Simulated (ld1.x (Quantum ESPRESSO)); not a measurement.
# Pseudopotential generation for vanadium: PAW, PBEsol, part 2 of 2

Task: generate the file, and judge it by its errors in other configurations, its logarithmic derivatives, its ghosts and its cutoff.

ld1.x (Quantum ESPRESSO) 7.5; PBEsol, scalar-relativistic. Step numbers count through all parts.

**3. Configuration tests**

V.test.in

```
 &input
   title='V', zed=23., rel=1, dft='PBESOL', iswitch=2,
   config='[Ar] 3d3 4s2 4p0'
 /
 &test
   file_pseudo='V.UPF', nconf=8,
   configts(1)='3s2 3p6 3d3 4s2 4p0',
   configts(2)='3s2 3p6 3d3 4s1 4p0',
   configts(3)='3s2 3p6 3d3 4s0 4p0',
   configts(4)='3s2 3p6 3d2 4s0 4p0',
   configts(5)='3s2 3p6 3d4 4s1 4p0',
   configts(6)='3s2 3p6 3d3 4s1.5 4p0',
   configts(7)='3s2 3p6 3d2 4s2 4p0',
   configts(8)='3s2 3p6 3d3 4s0 4p2'
 /
```

The run is started by

```
$ ld1.x < V.test.in > V.test.out
```

V.test.out, the pseudopotential blocks, each with the warnings that came before it:

```text
     Warning: n=3, l=1 expected 1 nodes, found 0
     ---------------------- Testing the pseudopotential ----------------------

     V
     scalar relativistic calculation

     atomic number is 23.00   valence charge is 13.00
     dft =SLA  PW   PSX  PSC   lsd =0 sic =0 latt =0  beta=0.20 tr2=1.0E-14
     mesh =1181 r(mesh) = 100.93793 xmin = -7.00 dx = 0.01250

     n l     nl             e AE (Ry)        e PS (Ry)    De AE-PS (Ry)
     1 0     3S   1( 2.00)       -5.14744       -5.14742       -0.00002
     2 1     3P   1( 6.00)       -3.23003       -3.22998       -0.00005
     3 2     3D   1( 3.00)       -0.38100       -0.38097       -0.00002
     2 0     4S   1( 2.00)       -0.34660       -0.34659       -0.00000
     3 1     4P   1( 0.00)       -0.10476       -0.10476        0.00000

     eps = 3.8E-16  iter =  8

     Etot =   -1895.971570 Ry,    -947.985785 Ha,  -25796.007356 eV
     Etotps =  -211.342313 Ry,    -105.671157 Ha,   -2875.458659 eV

     Ekin =     166.521159 Ry,      83.260580 Ha,    2265.635793 eV
     Encl =    -406.166512 Ry,    -203.083256 Ha,   -5526.176922 eV
     Ehrt =     116.438619 Ry,      58.219309 Ha,    1584.228114 eV
     Ecxc =     -88.135579 Ry,     -44.067790 Ha,   -1199.145643 eV
     (Ecc =      -5.229515 Ry,      -2.614757 Ha,     -71.151174 eV)

     ---------------------- End of pseudopotential test ----------------------

     ---------------------- Testing the pseudopotential ----------------------

     V
     [...]
     n l     nl             e AE (Ry)        e PS (Ry)    De AE-PS (Ry)
     1 0     3S   1( 2.00)       -5.70658       -5.70513       -0.00145
     2 1     3P   1( 6.00)       -3.78986       -3.79212        0.00227
     3 2     3D   1( 3.00)       -0.93007       -0.93037        0.00030
     2 0     4S   1( 1.00)       -0.80127       -0.80078       -0.00049
     3 1     4P   1( 0.00)       -0.50029       -0.50029        0.00000

     eps = 4.5E-15  iter = 18

     Etot =   -1895.401986 Ry,    -947.700993 Ha,  -25788.257764 eV
     Etotps =  -210.772873 Ry,    -105.386437 Ha,   -2867.711031 eV
     dEtot_ae =       0.569584 Ry
     dEtot_ps =       0.569440 Ry,   Delta E=       0.000144 Ry

     [...]
     ---------------------- End of pseudopotential test ----------------------

     Warning: n=2, l=1 expected 0 nodes, found 1
     ---------------------- Testing the pseudopotential ----------------------

     V
     [...]
     n l     nl             e AE (Ry)        e PS (Ry)    De AE-PS (Ry)
     1 0     3S   1( 2.00)       -6.35983       -6.35752       -0.00232
     2 1     3P   1( 6.00)       -4.44263       -4.44653        0.00390
     3 2     3D   1( 3.00)       -1.56314       -1.56330        0.00017
     2 0     4S   1( 0.00)       -1.29150       -1.28996       -0.00153
     3 1     4P   1( 0.00)       -0.93631       -0.93631        0.00000

     eps = 7.7E-15  iter = 18

     Etot =   -1894.358087 Ry,    -947.179044 Ha,  -25774.054802 eV
     Etotps =  -209.729895 Ry,    -104.864948 Ha,   -2853.520594 eV
     dEtot_ae =       1.613483 Ry
     dEtot_ps =       1.612418 Ry,   Delta E=       0.001065 Ry

     [...]
     ---------------------- End of pseudopotential test ----------------------

     ---------------------- Testing the pseudopotential ----------------------

     V
     [...]
     n l     nl             e AE (Ry)        e PS (Ry)    De AE-PS (Ry)
     1 0     3S   1( 2.00)       -7.61131       -7.61749        0.00618  !
     2 1     3P   1( 6.00)       -5.67140       -5.68163        0.01023  !
     3 2     3D   1( 2.00)       -2.71285       -2.71896        0.00611  !
     2 0     4S   1( 0.00)       -2.01921       -2.02213        0.00292
     3 1     4P   1( 0.00)       -1.58483       -0.75449       -0.83033  !

     eps = 6.0E-15  iter = 15

     Etot =   -1892.237664 Ry,    -946.118832 Ha,  -25745.204971 eV
     Etotps =  -207.606864 Ry,    -103.803432 Ha,   -2824.635275 eV
     dEtot_ae =       3.733906 Ry
     dEtot_ps =       3.735450 Ry,   Delta E=      -0.001543 Ry

     [...]
     ---------------------- End of pseudopotential test ----------------------

     ---------------------- Testing the pseudopotential ----------------------

     V
     [...]
     n l     nl             e AE (Ry)        e PS (Ry)    De AE-PS (Ry)
     1 0     3S   1( 2.00)       -4.87826       -4.87566       -0.00260
     2 1     3P   1( 6.00)       -2.97185       -2.97429        0.00244
     3 2     3D   1( 4.00)       -0.17940       -0.17948        0.00007
     2 0     4S   1( 1.00)       -0.28537       -0.28508       -0.00029
     3 1     4P   1( 0.00)       -0.07520       -0.07520        0.00000

     eps = 4.5E-15  iter = 19

     Etot =   -1895.928879 Ry,    -947.964439 Ha,  -25795.426508 eV
     Etotps =  -211.299827 Ry,    -105.649913 Ha,   -2874.880599 eV
     dEtot_ae =       0.042692 Ry
     dEtot_ps =       0.042487 Ry,   Delta E=       0.000205 Ry

     [...]
     ---------------------- End of pseudopotential test ----------------------

     ---------------------- Testing the pseudopotential ----------------------

     V
     [...]
     n l     nl             e AE (Ry)        e PS (Ry)    De AE-PS (Ry)
     1 0     3S   1( 2.00)       -5.41387       -5.41320       -0.00068
     2 1     3P   1( 6.00)       -3.49689       -3.49800        0.00111
     3 2     3D   1( 3.00)       -0.64351       -0.64369        0.00019
     2 0     4S   1( 1.50)       -0.56748       -0.56731       -0.00017
     3 1     4P   1( 0.00)       -0.29455       -0.29455        0.00000

     eps = 7.3E-15  iter = 14

     Etot =   -1895.743726 Ry,    -947.871863 Ha,  -25792.907379 eV
     Etotps =  -211.114483 Ry,    -105.557242 Ha,   -2872.358874 eV
     dEtot_ae =       0.227844 Ry
     dEtot_ps =       0.227830 Ry,   Delta E=       0.000014 Ry

     [...]
     ---------------------- End of pseudopotential test ----------------------

     ---------------------- Testing the pseudopotential ----------------------

     V
     [...]
     n l     nl             e AE (Ry)        e PS (Ry)    De AE-PS (Ry)
     1 0     3S   1( 2.00)       -6.13713       -6.14385        0.00672  !
     2 1     3P   1( 6.00)       -4.20250       -4.18872       -0.01377  !
     3 2     3D   1( 2.00)       -1.28108       -1.27712       -0.00396
     2 0     4S   1( 2.00)       -0.92104       -0.92362        0.00258
     3 1     4P   1( 0.00)       -0.58508       -0.58508        0.00000

     eps = 9.3E-15  iter = 18

     Etot =   -1895.163386 Ry,    -947.581693 Ha,  -25785.011448 eV
     Etotps =  -210.535333 Ry,    -105.267667 Ha,   -2864.479133 eV
     dEtot_ae =       0.808184 Ry
     dEtot_ps =       0.806980 Ry,   Delta E=       0.001204 Ry

     [...]
     ---------------------- End of pseudopotential test ----------------------

     BEWARE! Errors in PS-KS equations
     Warning: n=1, l=0 expected 0 nodes, found 1
     Warning: n=3, l=2 expected 0 nodes, found 1
     ---------------------- Testing the pseudopotential ----------------------

     V
     [...]
     n l     nl             e AE (Ry)        e PS (Ry)    De AE-PS (Ry)
     1 0     3S   1( 2.00)       -5.34656       -6.35752        1.01096  !
     2 1     3P   1( 6.00)       -3.42904       -4.44653        1.01748  !
     3 2     3D   1( 3.00)       -0.56595       -1.56330        0.99735  !
     2 0     4S   1( 0.00)       -0.45695       -0.50722        0.05027  !
     3 1     4P   1( 2.00)       -0.19409       -0.19409        0.00000

     eps = 4.1E-15  iter = 21

     Etot =   -1895.466027 Ry,    -947.733014 Ha,  -25789.129093 eV
     Etotps =  -210.118080 Ry,    -105.059040 Ha,   -2858.802111 eV
     dEtot_ae =       0.505543 Ry
     dEtot_ps =       1.224234 Ry,   Delta E=      -0.718691 Ry

     [...]
     ---------------------- End of pseudopotential test ----------------------
```

1 test gave no usable energy difference (3s2 3p6 3d3 4s0 4p2).

Excitation and ionisation energies from 3s2 3p6 3d3 4s2 4p0, with the error of the potential. A star marks tests that logged a warning.

| valence configuration | charge | ΔE all-electron (eV) | error AE − PS (meV) |
| --- | --- | --- | --- |
| 3s2 3p6 3d3 4s1 4p0 | +1 | 7.750 | +2.0 |
| 3s2 3p6 3d3 4s0 4p0 * | +2 | 21.953 | +14 |
| 3s2 3p6 3d2 4s0 4p0 | +3 | 50.802 | -21 |
| 3s2 3p6 3d4 4s1 4p0 | 0 | 0.581 | +2.8 |
| 3s2 3p6 3d3 4s1.5 4p0 | +0.5 | 3.100 | +0.2 |
| 3s2 3p6 3d2 4s2 4p0 | +1 | 10.996 | +16 |

**4. Does it scatter like the atom?**

Taken from the files of the generation run. The phase is arctan(r·u′/u) with u = r·R, unwrapped, with energies in Ry. A pole is an energy at which the radial function vanishes at the test radius. The pseudo phase is shifted by a multiple of π to meet the all-electron one at the reference energy. Levels narrower than the energy grid can be missing from the poles. The last column is the largest difference on the grid between −1 and +1 Ry.

| channel | radius (bohr) | reference (Ry) | poles AE | poles PS | window around the reference with phases within 0.05 rad (Ry) | largest difference near zero (rad) |
| --- | --- | --- | --- | --- | --- | --- |
| s | 2.71 | -0.35 | -5.13, 1.80 | -5.13, 1.81 | below 5.0 | 0.000 |
| p | 2.71 | -0.10 | -3.20, 2.70 | -3.20, 2.52 | below 3.6 | 0.011 |
| d | 2.71 | -0.38 | -0.18, 4.14 | -0.18, 4.13 | the whole range | 0.000 |

Phases (rad) along the scan:

```
E (Ry)    p AE    p PS    s AE    s PS
 -7.00   1.425   1.424   1.420   1.420
 -6.48   1.418   1.418   1.413   1.413
 -5.96   1.411   1.410   1.403   1.403
 -5.44   1.402   1.401   1.386   1.386
 -4.92   1.391   1.391  -1.738  -1.738
 -4.40   1.377   1.376  -1.761  -1.761
 -3.88   1.355   1.354  -1.780  -1.780
 -3.36   1.237   1.236  -1.801  -1.801
 -2.84  -1.773  -1.774  -1.829  -1.829
 -2.32  -1.817  -1.818  -1.870  -1.870
 -1.80  -1.861  -1.862  -1.935  -1.935
 -1.28  -1.924  -1.925  -2.055  -2.055
 -0.76  -2.034  -2.034  -2.353  -2.353
 -0.24  -2.280  -2.280  -3.329  -3.329
  0.28  -3.034  -3.037  -4.243  -4.243
  0.80  -4.072  -4.083  -4.523  -4.523
  1.32  -4.443  -4.455  -4.644  -4.644
  1.84  -4.591  -4.605  -4.717  -4.716
  2.36  -4.673  -4.692  -4.772  -4.771
  2.88  -4.731  -4.757  -4.823  -4.822
  3.40  -4.779  -4.820  -4.881  -4.879
  3.92  -4.829  -4.898  -4.962  -4.958
  4.44  -4.889  -5.032  -5.106  -5.095
  4.96  -4.978  -5.401  -5.476  -5.431
```

**5. Plane-wave convergence, by spherical Bessel functions**

A separate test, outside the generator: the pseudo-atom's Hamiltonian at the reference potential is diagonalised in spherical Bessel functions j_l(qr) that vanish at 20 bohr, with q² up to the cutoff.

All-electron valence levels (Ry): 3s -5.1474, 4s -0.3466, 3p -3.2300, 4p -0.1048, 3d -0.3810. The lowest levels of each channel (Ry) by cutoff; the last column sums, over occupied levels, occupation times the distance from the level at 400 Ry. A positive value at high cutoff is not a bound level.

```csv
cutoff (Ry),s #1,s #2,p #1,p #2,d #1,f #1,Σ f·Δε (mRy)
8,-4.9348,-0.2868,-3.1620,-0.1045,0.0438,0.1074,2227.7
12,-5.0964,-0.3122,-3.2288,-0.1047,0.0351,0.1074,1426.4
18,-5.1424,-0.3293,-3.2298,-0.1047,-0.0796,0.1074,950.4
25,-5.1469,-0.3386,-3.2300,-0.1047,-0.2711,0.1074,347.0
40,-5.1473,-0.3464,-3.2300,-0.1047,-0.3800,0.1074,3.5
50,-5.1474,-0.3465,-3.2300,-0.1047,-0.3805,0.1074,1.9
60,-5.1474,-0.3466,-3.2300,-0.1047,-0.3807,0.1074,1.0
80,-5.1475,-0.3466,-3.2300,-0.1047,-0.3810,0.1074,0.2
400,-5.1475,-0.3466,-3.2300,-0.1047,-0.3810,0.1074,0.0
```

The sum stays within 10 mRy from 40 Ry and within 1 mRy from 60 Ry. The sum leaves out empty levels, which can need more. Ghost test: no level below the all-electron spectrum of its channel (s, p, d, f tested).

**6. Summary of results**

The summary covers parts 1 to 2.

```
                                                quantity                                               value
               cutoffs for 10 and 1 mRy, occupied levels                                     40 Ry and 60 Ry
                                            bound ghosts                                          none found
                            largest test error (AE − PS)  -21 meV, for 3s2 3p6 3d2 4s0 4p0 (1 test unsolved)
largest phase difference near zero energy, channels read                                           0.011 rad
         lowest eigenvalue of the overlap (Bessel basis)                                           0.056 (s)
```

By total energies transferability is good where solved: the largest error is 21 meV on 50.8 eV, for 3s2 3p6 3d2 4s0 4p0. Of the tests 1 gave no usable energy difference, which is a warning in itself. It counts as of middling hardness, with 40 Ry needed at the looser tolerance. The Bessel-basis test finds no level below the valence levels. Near zero energy the phases of the channels with partial waves agree within 0.011 rad.

Time and hardware: the calculation behind this took 1.9 s (wall time) on one thread of Arm Neoverse V2. The machine was shared, so the time is rough.
